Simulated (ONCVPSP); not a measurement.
# An ONCV potential for selenium, from input to tests

Task: generate the file, and judge it by its errors in other configurations, its logarithmic derivatives, its ghosts and its cutoff.

The numbers are computed with ONCVPSP 4.0.1.1 (patched build) (PBE, scalar-relativistic, spin-unpolarised reference atom).

## 1. Settings

The settings as typed:

```json
{
 "element": "selenium (Se, Z = 34)",
 "type": "optimised norm-conserving Vanderbilt (ONCV)",
 "frozen core": "[Ne]",
 "valence charge": "24",
 "reference configuration": "3s2 3p6 3d10 4s2 4p4",
 "partial waves": "3s+4s: rc 1.00 bohr, ncon 3, nbas 6, qcut 13.3 1/bohr, 2 projectors; 3p+4p: rc 0.85 bohr, ncon 4, nbas 9, qcut 14 1/bohr, 2 projectors; 3d: rc 1.20 bohr, ncon 4, nbas 9, qcut 11 1/bohr, 2 projectors, debl 1.4 Ha",
 "local potential": "polynomial inside 0.55 bohr (lpopt 5, dvloc0 0 Ha)",
 "core correction": "not asked for"
}
```

An earlier all-electron run gives the scale for the radii.

All-electron outer shells of the reference configuration (PBE, scalar-relativistic, ld1.x):

| shell | level (eV) | outermost node (bohr) | outermost maximum (bohr) |
| --- | --- | --- | --- |
| 2s | -1607.20 | 0.06 | 0.17 |
| 2p | -1413.61 | – | 0.13 |
| 3s | -213.51 | 0.24 | 0.50 |
| 3p | -152.98 | 0.21 | 0.50 |
| 3d | -53.12 | – | 0.45 |
| 4s | -17.29 | 0.70 | 1.51 |
| 4p | -6.51 | 0.74 | 1.82 |

## 2. Generation

Se.dat reads:

```
# ATOM AND REFERENCE CONFIGURATION
# atsym  z   nc   nv     iexc    psfile
  Se 34.00    3    5        4      upf
#
#   n    l    f
    1    0    2.00
    2    0    2.00
    2    1    6.00
    3    0    2.00
    3    1    6.00
    3    2   10.00
    4    0    2.00
    4    1    4.00
#
# PSEUDOPOTENTIAL AND OPTIMIZATION
# lmax
    2
#
#   l,   rc,      ep,       ncon, nbas, qcut
    0    1.00    0.00    3    6   13.30
    1    0.85    0.00    4    9   14.00
    2    1.20    0.00    4    9   11.00
#
# LOCAL POTENTIAL
# lloc, lpopt,  rc(5),   dvloc0
    4    5    0.55    0.00
#
# VANDERBILT-KLEINMAN-BYLANDER PROJECTORs
# l, nproj, debl
    0    2    1.90
    1    2    2.30
    2    2    1.40
#
# MODEL CORE CHARGE
# icmod, fcfact, rcfact
    0    0.00    0.00
#
# LOG DERIVATIVE ANALYSIS
# epsh1, epsh2, depsh
   -9.00    5.00    0.04
#
# OUTPUT GRID
# rlmax, drl
    6.00    0.01
#
# TEST CONFIGURATIONS
# ncnf
    4
# nvcnf
#   n    l    f
    5
    3    0    2.00
    3    1    6.00
    3    2   10.00
    4    0    2.00
    4    1    3.00
#
    5
    3    0    2.00
    3    1    6.00
    3    2   10.00
    4    0    2.00
    4    1    2.00
#
    5
    3    0    2.00
    3    1    6.00
    3    2   10.00
    4    0    2.00
    4    1    1.00
#
    5
    3    0    2.00
    3    1    6.00
    3    2   10.00
    4    0    0.00
    4    1    6.00
#
```

The run is started by

```console
$ oncvpsp.x < Se.dat > Se.out
```

What the program wrote to Se.out (without the consistency checks and plot data):

```text
ONCVPSP  (Optimized Norm-Conservinng Vanderbilt PSeudopotential)
scalar-relativistic version 4.0.1.1, modified

#   n    l    f        energy (Ha)
    1    0    2.00    -4.5955541E+02
    2    0    2.00    -5.9063462E+01
    2    1    6.00    -5.1949331E+01
    3    0    2.00    -7.8464607E+00
    3    1    6.00    -5.6219110E+00
    3    2   10.00    -1.9523039E+00
    4    0    2.00    -6.3530042E-01
    4    1    4.00    -2.3929200E-01

Reference configufation results
  iterations    24
  all-electron total energy (Ha)   -2.42996348D+03

Begin loop to  construct optimized pseudo wave functions
and semi-local pseudopoentials for all angular momenta

Calculating optimized projector #   1

 for l=   0

    Fraction of norm inside rc  0.961715
    Optimizing pswf for qcut=  13.29 a_B^-1,  ecut=  88.32 Ha
    Residual kinetic energy error=  1.83D-06 Ha

    Energy error per electron        Cutoff
         Ha          eV             Ha
         0.01000     0.27211       45.19
         0.00100     0.02721       60.53
         0.00010     0.00272       71.87
         0.00001     0.00027       80.90

Calculating optimized projector #   2

 for l=   0

    Fraction of norm inside rc  0.078481
    Optimizing pswf for qcut=  13.29 a_B^-1,  ecut=  88.32 Ha
    Residual kinetic energy error=  7.87D-07 Ha

    Energy error per electron        Cutoff
         Ha          eV             Ha
         0.01000     0.27211       34.38
         0.00100     0.02721       55.40
         0.00010     0.00272       68.59
         0.00001     0.00027       78.55

Calculating optimized projector #   1

 for l=   1

    Fraction of norm inside rc  0.868023
    Optimizing pswf for qcut=  13.99 a_B^-1,  ecut=  97.86 Ha
    Residual kinetic energy error=  1.78D-06 Ha

    Energy error per electron        Cutoff
         Ha          eV             Ha
         0.01000     0.27211       57.27
         0.00100     0.02721       71.20
         0.00010     0.00272       82.38
         0.00001     0.00027       91.46

Calculating optimized projector #   2

 for l=   1

    Fraction of norm inside rc  0.029791
    Optimizing pswf for qcut=  13.99 a_B^-1,  ecut=  97.86 Ha
    Residual kinetic energy error=  4.80D-07 Ha

    Energy error per electron        Cutoff
         Ha          eV             Ha
         0.01000     0.27211       42.03
         0.00100     0.02721       57.86
         0.00010     0.00272       71.53
         0.00001     0.00027       82.38

WARNING wellstate: negative energy specified for n= 4 l=  2
WARNING scattering state with energy  0.25000000
WARNING will be used for the first projector

   Wellstate for l =  2  n =  4
     eigenvalue =   0.2500
     asymptotic potential =   0.7500
     half-point radius =  5.7792

Calculating optimized projector #   1

 for l=   2

    Fraction of norm inside rc  0.943896
    Optimizing pswf for qcut=  11.00 a_B^-1,  ecut=  60.53 Ha
    Residual kinetic energy error=  1.07D-03 Ha

    Energy error per electron        Cutoff
         Ha          eV             Ha
         0.01000     0.27211       52.59
         0.00100     0.02721       61.46
         0.00010     0.00272      204.16
         0.00001     0.00027      271.73

Calculating optimized projector #   2

 for l=   2

    Fraction of norm inside rc  0.018573
    Optimizing pswf for qcut=  11.00 a_B^-1,  ecut=  60.53 Ha
    Residual kinetic energy error=  1.91D-04 Ha

    Energy error per electron        Cutoff
         Ha          eV             Ha
         0.01000     0.27211       42.70
         0.00100     0.02721       53.84
         0.00010     0.00272       65.19
         0.00001     0.00027      186.07

Construct Vanderbilt / Kleinmman-Bylander projectors

B matrix Hermiticity error, ll=   0
   1   2    1.6760E-03

  Orthonormal projector coefficients  3.3602E+01  4.6159E+00

B matrix Hermiticity error, ll=   1
   1   2    9.3517E-04

  Orthonormal projector coefficients  1.7600E+01  2.5184E+00

B matrix Hermiticity error, ll=   2
   1   2    1.8650E-04

  Orthonormal projector coefficients -1.0337E+01 -7.8494E+00

Pseudoatom total energy -354.121306

Diagnostic tests using Vanderbilt-Kleinman-Bylander pseudopotentials
  1 or more projectors used as specified by nproj input data

   l    rcore       rmatch      e in        delta e   norm test  slope test

   0   1.0053869   1.0359126  -7.8464607   0.0000170   1.0003581   1.0003243
   0   1.0053869   1.0359126  -0.6353004   0.0000313   1.0000900   1.0000577

   1   0.8503344   0.8761524  -5.6219110  -0.0000023   1.0003140   1.0003579
   1   0.8503344   0.8761524  -0.2392920   0.0000389   1.0002103   1.0001684

   2   1.2030194   1.2395457  -1.9523039  -0.0000102   1.0002512   1.0002725
   2   1.2030194   1.2395457   0.2500000   0.0000355   1.0003486   1.0003486

 Testing for bound ghosts
   n   l    E NL Schr. Eq   E Basis Diag.   E Cutoff

   1   0       -7.846444       -7.846425    127.38
   2   0       -0.635269       -0.514430    127.38

   2   1       -5.621913       -5.621836    547.69
   3   1       -0.239253        0.301089    547.69

   3   2       -1.952314       -1.952261    307.24

 Testing for highly-localized positive-energy ghosts
       l    <radius>/rc     E Basis Diag.   E Cutoff

       0        0.985012       21.440082    127.38  WARNING - GHOST(+)

Test configuration 0

   n   l     f        eae           eps        diff
   1   0  2.0000 -459.55540933
   2   0  2.0000  -59.06346228
   2   1  6.0000  -51.94933099
   3   0  2.0000   -7.84646070   -7.84644371    1.70D-05
   3   1  6.0000   -5.62191104   -5.62191333   -2.29D-06
   3   2 10.0000   -1.95230395   -1.95231416   -1.02D-05
   4   0  2.0000   -0.63530042   -0.63526916    3.13D-05
   4   1  4.0000   -0.23929200   -0.23925309    3.89D-05

    Total energies and differences
      AE_ref= -2.42996348D+03  AE_tst= -2.42996348D+03  dif=  0.00D+00
      PS_ref= -3.54121306D+02  PS_tst= -3.54121306D+02  dif= -5.68D-13
      PSP excitation error=  5.68D-13

Test configuration 1

   n   l     f        eae           eps        diff
   1   0  2.0000 -459.94626711
   2   0  2.0000  -59.45124352
   2   1  6.0000  -52.33751397
   3   0  2.0000   -8.23244357   -8.23293899   -4.95D-04
   3   1  6.0000   -6.00783338   -6.00813197   -2.99D-04
   3   2 10.0000   -2.33760164   -2.33752636    7.53D-05
   4   0  2.0000   -0.98705246   -0.98704046    1.20D-05
   4   1  3.0000   -0.56618812   -0.56613626    5.19D-05

    Total energies and differences
      AE_ref= -2.42996348D+03  AE_tst= -2.42956493D+03  dif=  3.99D-01
      PS_ref= -3.54121306D+02  PS_tst= -3.53722741D+02  dif=  3.99D-01
      PSP excitation error= -1.52D-05

Test configuration 2

   n   l     f        eae           eps        diff
   1   0  2.0000 -460.40626776
   2   0  2.0000  -59.90500246
   2   1  6.0000  -52.79205652
   3   0  2.0000   -8.68249154   -8.68410498   -1.61D-03
   3   1  6.0000   -6.45771085   -6.45870639   -9.96D-04
   3   2 10.0000   -2.78616712   -2.78596532    2.02D-04
   4   0  2.0000   -1.38307407   -1.38316344   -8.94D-05
   4   1  2.0000   -0.93578866   -0.93576327    2.54D-05

    Total energies and differences
      AE_ref= -2.42996348D+03  AE_tst= -2.42881713D+03  dif=  1.15D+00
      PS_ref= -3.54121306D+02  PS_tst= -3.52974873D+02  dif=  1.15D+00
      PSP excitation error= -8.99D-05

Test configuration 3

   n   l     f        eae           eps        diff
   1   0  2.0000 -460.92534538
   2   0  2.0000  -60.41417354
   2   1  6.0000  -53.30244946
   3   0  2.0000   -9.18567668   -9.18914977   -3.47D-03
   3   1  6.0000   -6.96057891   -6.96277974   -2.20D-03
   3   2 10.0000   -3.28692252   -3.28658441    3.38D-04
   4   0  2.0000   -1.81255605   -1.81289874   -3.43D-04
   4   1  1.0000   -1.33821102   -1.33830418   -9.32D-05

    Total energies and differences
      AE_ref= -2.42996348D+03  AE_tst= -2.42768273D+03  dif=  2.28D+00
      PS_ref= -3.54121306D+02  PS_tst= -3.51840271D+02  dif=  2.28D+00
      PSP excitation error= -2.90D-04

Test configuration 4

   n   l     f        eae           eps        diff
   1   0  2.0000 -459.67448254
   2   0  2.0000  -59.17923187
   2   1  6.0000  -52.06468695
   3   0  2.0000   -7.96410373   -7.96605405   -1.95D-03
   3   1  6.0000   -5.73894412   -5.74106901   -2.12D-03
   3   2 10.0000   -2.06668231   -2.06756512   -8.83D-04
   4   1  6.0000   -0.28319086   -0.28318729    3.57D-06

    Total energies and differences
      AE_ref= -2.42996348D+03  AE_tst= -2.42915630D+03  dif=  8.07D-01
      PS_ref= -3.54121306D+02  PS_tst= -3.53313976D+02  dif=  8.07D-01
      PSP excitation error= -1.57D-04
```

Run time: 4.6 s. Hardware: 1 thread of Neoverse-V1, shared host.

The projector energies used in the d channel were -1.952, 0.250 Ha; the program set a typed value aside.

All-electron and pseudo partial waves u(r) = r·R(r), from the program's wave files:

```csv
r (bohr),3p AE,3p PS,3s AE,3s PS
0.060,-0.5734,0.0565,-0.0585,0.2266
0.120,-0.7277,0.2153,-0.7728,0.4509
0.180,-0.3275,0.4468,-0.5947,0.6689
0.240,0.2468,0.7108,0.0100,0.8732
0.300,0.7576,0.9648,0.6319,1.0536
0.360,1.1197,1.1736,1.0957,1.1991
0.420,1.3271,1.3145,1.3670,1.2991
0.480,1.4069,1.3795,1.4737,1.3470
0.540,1.3961,1.3750,1.4630,1.3420
0.600,1.3264,1.3153,1.3778,1.2892
0.660,1.2222,1.2179,1.2510,1.1976
0.720,1.1016,1.1004,1.1066,1.0801
0.780,0.9766,0.9762,0.9600,0.9495
0.840,0.8548,0.8546,0.8204,0.8174
0.900,0.7407,0.7404,0.6928,0.6923
0.960,0.6366,0.6364,0.5797,0.5795
1.020,0.5436,0.5435,0.4813,0.4811
1.080,0.4617,0.4616,0.3971,0.3970
1.140,0.3904,0.3903,0.3259,0.3258
1.200,0.3289,0.3288,0.2664,0.2663
1.260,0.2763,0.2762,0.2169,0.2168
1.320,0.2314,0.2314,0.1761,0.1760
1.380,0.1934,0.1933,0.1425,0.1425
1.440,0.1614,0.1613,0.1152,0.1151
1.500,0.1344,0.1343,0.0928,0.0928
1.560,0.1117,0.1117,0.0747,0.0746
```

## 3. Transferability, from the output's test configurations

Energies count from the reference configuration 3s2 3p6 3d10 4s2 4p4; the error is all-electron less pseudo.

```csv
valence configuration,charge,ΔE all-electron (eV),error AE − PS (meV)
3s2 3p6 3d10 4s2 4p3,+1,10.845,-0.4
3s2 3p6 3d10 4s2 4p2,+2,31.194,-2.4
3s2 3p6 3d10 4s2 4p1,+3,62.062,-7.9
3s2 3p6 3d10 4s0 4p6,0,21.964,-4.3
```

## 4. Scattering by logarithmic derivatives

Taken from the files of the generation run. The phase is arctan(r·R′/R) of the radial function R, unwrapped, with energies in Ha. A pole is an energy at which the radial function vanishes at the test radius. The pseudo phase is shifted by a multiple of π to meet the all-electron one at the reference energy. Levels narrower than the energy grid can be missing from the poles. The last column is the largest difference on the grid between −0.5 and +0.5 Ha.

| channel | radius (bohr) | reference (Ha) | poles AE | poles PS | window around the reference with phases within 0.05 rad (Ha) | largest difference near zero (rad) |
| --- | --- | --- | --- | --- | --- | --- |
| s | 1.02 | -0.64 | -7.01 | -7.01 | the whole range | 0.000 |
| p | 0.86 | -0.24 | -3.10 | -3.10 | the whole range | 0.000 |
| d | 1.22 | -1.95 | -1.49 | -1.49 | the whole range | 0.000 |

Phases (rad) along the scan:

```csv
E (Ha),s AE,s PS,p AE,p PS
-8.96,-0.059,-0.059,0.494,0.494
-8.24,-1.095,-1.095,0.102,0.102
-7.52,-1.455,-1.455,-0.415,-0.415
-6.80,-1.604,-1.604,-0.855,-0.855
-6.08,-1.690,-1.690,-1.134,-1.134
-5.36,-1.753,-1.753,-1.306,-1.306
-4.64,-1.807,-1.807,-1.420,-1.420
-3.92,-1.859,-1.859,-1.501,-1.501
-3.20,-1.913,-1.914,-1.563,-1.563
-2.48,-1.976,-1.976,-1.615,-1.615
-1.76,-2.054,-2.054,-1.659,-1.659
-1.04,-2.154,-2.154,-1.700,-1.700
-0.32,-2.293,-2.293,-1.739,-1.739
0.40,-2.493,-2.493,-1.778,-1.778
1.12,-2.782,-2.783,-1.819,-1.819
1.84,-3.161,-3.162,-1.863,-1.863
2.56,-3.549,-3.551,-1.914,-1.914
3.28,-3.857,-3.860,-1.973,-1.974
4.00,-4.071,-4.074,-2.046,-2.046
4.72,-4.217,-4.220,-2.139,-2.139
```

## 5. Convergence and ghost test

From the same output: the cutoffs (Ha) at which the residual kinetic energy of the hardest occupied pseudo-wave falls to 1 and 0.1 mHa per electron are 71 Ha and 204 Ha.

The program's own ghost test: no bound ghost flagged; GHOST(+) flagged for s at 583.4 eV.

Cutoff (Ha) at which the first wave of each channel reaches a given error (Ha per electron):

```csv
error,s,p,d
1.0e-02,45.2,57.3,52.6
3.2e-03,53.5,64.5,56.4
1.0e-03,60.5,71.2,61.5
3.2e-04,66.5,77.1,135.6
1.0e-04,71.9,82.4,204.2
3.2e-05,76.5,87.1,222.3
1.0e-05,80.9,91.5,271.7
```

## 6. Results

```
                                                quantity                               value
  cutoffs for 1 and 0.1 mHa per electron, occupied waves                    71 Ha and 204 Ha
                                            bound ghosts                          none found
                                          GHOST(+) flags                         s at 583 eV
                            largest test error (AE − PS)  -7.9 meV, for 3s2 3p6 3d10 4s2 4p1
largest phase difference near zero energy, channels read                           0.000 rad
                 projector energies reset by the program                 d: -1.952, 0.250 Ha
```

What this shows: The worst unpolarised test, 3s2 3p6 3d10 4s2 4p1, is off by 7.9 meV on 62.1 eV; by total energies transferability rates as good. By its cutoff, 71 Ha for the looser tolerance, it is very hard. The tighter tolerance needs 204 Ha, and converged work needs a cutoff nearer that. At the looser tolerance the 3p wave is the slowest; 3d needs 61 Ha. The program's ghost test flags no bound state. Near zero energy the phases of the channels with partial waves agree within 0.001 rad. The program also flags highly localised states, GHOST(+) (s).
